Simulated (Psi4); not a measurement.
**IF (iodine monofluoride): HF/3-21G**

What is the energy change on altering one bond length of IF (iodine monofluoride) at HF/3-21G? 

Program for the calculation: Psi4 1.11.

11 further runs of the same task are left out: 11 that didn't finish.

### 1 Starting point

IF has 2 atoms, charge 0, and is taken as a singlet. SMILES: `FI`. The bond length is the measured one.

Bond lengths: F1–I2 1.910 Å.

### 2 Energy and gradient at HF/3-21G

fi.xyz

```xyz
2
FI
F      0.000000     0.000000     0.000000
I      0.000000     0.000000     1.909759
```

fi.py

```python
import psi4

psi4.set_memory('1600 MB')
psi4.set_num_threads(1)
psi4.core.set_output_file('fi.out', False)

with open('fi.xyz') as f:
    atoms = ''.join(f.readlines()[2:])
molecule = psi4.geometry('0 1\n' + atoms + 'symmetry c1\nno_reorient\nno_com')

psi4.set_options({
    'basis': '3-21G',
    'reference': 'rhf',
    'puream': True,
    'e_convergence': 1e-09,
    'd_convergence': 1e-08,
    'scf_type': 'pk',
})

result, w = psi4.gradient("scf", molecule=molecule, return_wfn=True)
psi4.oeprop(w, "MAYER_INDICES", "WIBERG_LOWDIN_INDICES", "LOWDIN_CHARGES", title="SCF")
print('gradient / Eh bohr^-1')
print(result.np.round(6))
print(f'energy = {w.energy():.10f} Eh')
```

Command:

```bash
$ python fi.py
```

fi.out:

```text
[...]
  Running in c1 symmetry.
[...]
  Nuclear repulsion =  132.172451858894249
[...]
  Multiplicity = 1
[...]
  Nalpha       = 31
  Nbeta        = 31
[...]
    Number of basis functions: 40
[...]
   @RHF iter   1: -6986.13296775421259   -1.53699e+00   5.81369e-03 DIIS/ADIIS
[...]
   @RHF iter   9: -6986.15454242344367    3.63798e-12   2.21780e-09 DIIS
[...]
    Orbital Energies [Eh]
    ---------------------
    Doubly Occupied:
       1A   -1170.062500     2A   -180.104011     3A   -168.346813
       4A   -168.345367     5A   -168.345367     6A    -37.874115
       7A    -32.767031     8A    -32.761055     9A    -32.761055
      10A    -26.132219    11A    -24.218370    12A    -24.216035
      13A    -24.216035    14A    -24.209870    15A    -24.209870
      16A     -7.302312    17A     -5.438364    18A     -5.422015
      19A     -5.422015    20A     -2.483482    21A     -2.475259
      22A     -2.475259    23A     -2.456733    24A     -2.456733
      25A     -1.535661    26A     -0.863906    27A     -0.629138
      28A     -0.629138    29A     -0.575106    30A     -0.389171
      31A     -0.389171
[...]
  @RHF Final Energy: -6986.15454242344367
   => Energetics <=
    Nuclear Repulsion Energy =            132.1724518588942487
    One-Electron Energy =               -9877.6276346380291216
    Two-Electron Energy =                2759.3006403556905752
    Total Energy =                      -6986.1545424234445818
[...]
 Multipole Moments:
 ------------------------------------------------------------------------------------
     Multipole            Electronic (a.u.)      Nuclear  (a.u.)        Total (a.u.)
 ------------------------------------------------------------------------------------
 L = 1.  Multiply by 2.5417464519 to convert [e a0] to [Debye]
 Dipole X            :         -0.0000000            0.0000000           -0.0000000
 Dipole Y            :          0.0000000            0.0000000            0.0000000
 Dipole Z            :       -190.3078372          191.2728382            0.9650010
 Magnitude           :                                                    0.9650010
[...]
  -Total Gradient:
     Atom            X                  Y                   Z
    ------   -----------------  -----------------  -----------------
       1        0.000000000000    -0.000000000000     0.011590867815
       2       -0.000000000000     0.000000000000    -0.011590865813
[...]
```

Standard output:

```text
gradient / Eh bohr^-1
[[ 0.       -0.        0.011591]
 [-0.        0.       -0.011591]]
energy = -6986.1545424234 Eh
```

Wall time 2.9 s (1 thread of AMD EPYC 7R43 (Zen 3), shared host); peak memory 0.18 GiB.

### 3 The distorted shape: a single-point energy at HF/3-21G

fi.xyz

```xyz
2
FI
F      0.000000     0.000000    -2.291741
I      0.000000     0.000000     1.909759
```

run_ase.py

```python
import numpy as np
from ase.calculators.psi4 import Psi4
from ase.io import read

atoms = read('fi.xyz')
calc = Psi4(atoms=atoms, method='hf', basis='3-21G', memory='1600MB', num_threads=1, charge=0, multiplicity=1, label='fi', reference='rhf')
calc.psi4.set_options({'puream': True, 'e_convergence': 1e-09, 'd_convergence': 1e-06, 'scf_type': 'pk', 'level_shift': 0.3, 'level_shift_cutoff': 1e-09, 'maxiter': 150})
atoms.calc = calc

print(f'energy: {atoms.get_potential_energy():.6f} eV')
```

Command:

```bash
$ python run_ase.py
```

fi.dat, cut to the lines that bear on the results:

```text
[...]
  Running in c1 symmetry.
[...]
  Nuclear repulsion =   60.077955370603355
[...]
  Multiplicity = 1
[...]
  Nalpha       = 31
  Nbeta        = 31
[...]
    Number of basis functions: 40
[...]
   @RHF iter   1: -6985.73071577237079   -1.59908e+00   1.32502e-02 ADIIS/DIIS/SHIFT
[...]
   @RHF iter  26: -6985.90961088264430   -6.38465e-10   7.01647e-07 DIIS/SHIFT
[...]
    Orbital Energies [Eh]
    ---------------------
    Doubly Occupied:
       1A   -1170.089736     2A   -180.131031     3A   -168.373731
       4A   -168.372319     5A   -168.372319     6A    -37.900637
       7A    -32.793853     8A    -32.787252     9A    -32.787252
      10A    -26.108702    11A    -24.244972    12A    -24.242756
      13A    -24.242756    14A    -24.236099    15A    -24.236099
      16A     -7.327031    17A     -5.463927    18A     -5.445716
      19A     -5.445716    20A     -2.506859    21A     -2.500090
      22A     -2.500090    23A     -2.479664    24A     -2.479664
      25A     -1.427705    26A     -0.869992    27A     -0.559302
      28A     -0.559302    29A     -0.426276    30A     -0.426276
      31A     -0.342031
[...]
  @RHF Final Energy: -6985.90961088264430
   => Energetics <=
    Nuclear Repulsion Energy =             60.0779553706033553
    One-Electron Energy =               -9732.6172898466647894
    Two-Electron Energy =                2686.6297235934166565
    Total Energy =                      -6985.9096108826452109
[...]
 Multipole Moments:
 ------------------------------------------------------------------------------------
     Multipole            Electronic (a.u.)      Nuclear  (a.u.)        Total (a.u.)
 ------------------------------------------------------------------------------------
 L = 1.  Multiply by 2.5417464519 to convert [e a0] to [Debye]
 Dipole X            :          0.0000000            0.0000000            0.0000000
 Dipole Y            :         -0.0000000            0.0000000           -0.0000000
 Dipole Z            :          9.1092247           -7.3586134            1.7506113
 Magnitude           :                                                    1.7506113
[...]
```

On the terminal:

```text
energy: -190096.283153 eV
```

Wall time 2.8 s (1 thread of AMD EPYC 7R43 (Zen 3), shared host); peak memory 0.19 GiB.

### 4 What came out

At HF/3-21G:

| quantity | value |
| --- | --- |
| first shape: total energy | -6986.15454 Eh |
| first shape: dipole moment | 2.45 D |
| first shape: HOMO energy | -10.59 eV |
| first shape: LUMO energy | 1.32 eV |
| first shape: HOMO–LUMO gap | 11.91 eV |
| first shape: largest force on an atom | 0.596 eV/Å |
| distorted shape: total energy | -6985.90961 Eh |
| distorted shape: dipole moment | 4.45 D |
| distorted shape: HOMO energy | -9.31 eV |
| energy change with the F1–I2 bond stretched from 1.910 to 4.202 Å | 6.665 eV |

In words: One bond (distorted shape) is far stretched, which a spin-restricted single reference describes badly; a broken-symmetry solution may lie lower. With the F1–I2 bond stretched from 1.910 to 4.202 Å the energy rises by 6.66 eV (643 kJ/mol). The first shape isn't relaxed at this level, so the change isn't measured from a minimum. A restricted reference can't describe the breaking bond well at this length. The largest force (first shape) is 0.60 eV/Å: the shape isn't a stationary point for this species at this level. Relativity is left out (first shape) although the molecule holds a heavy atom. Relativity is left out (distorted shape) although the molecule holds a heavy atom.
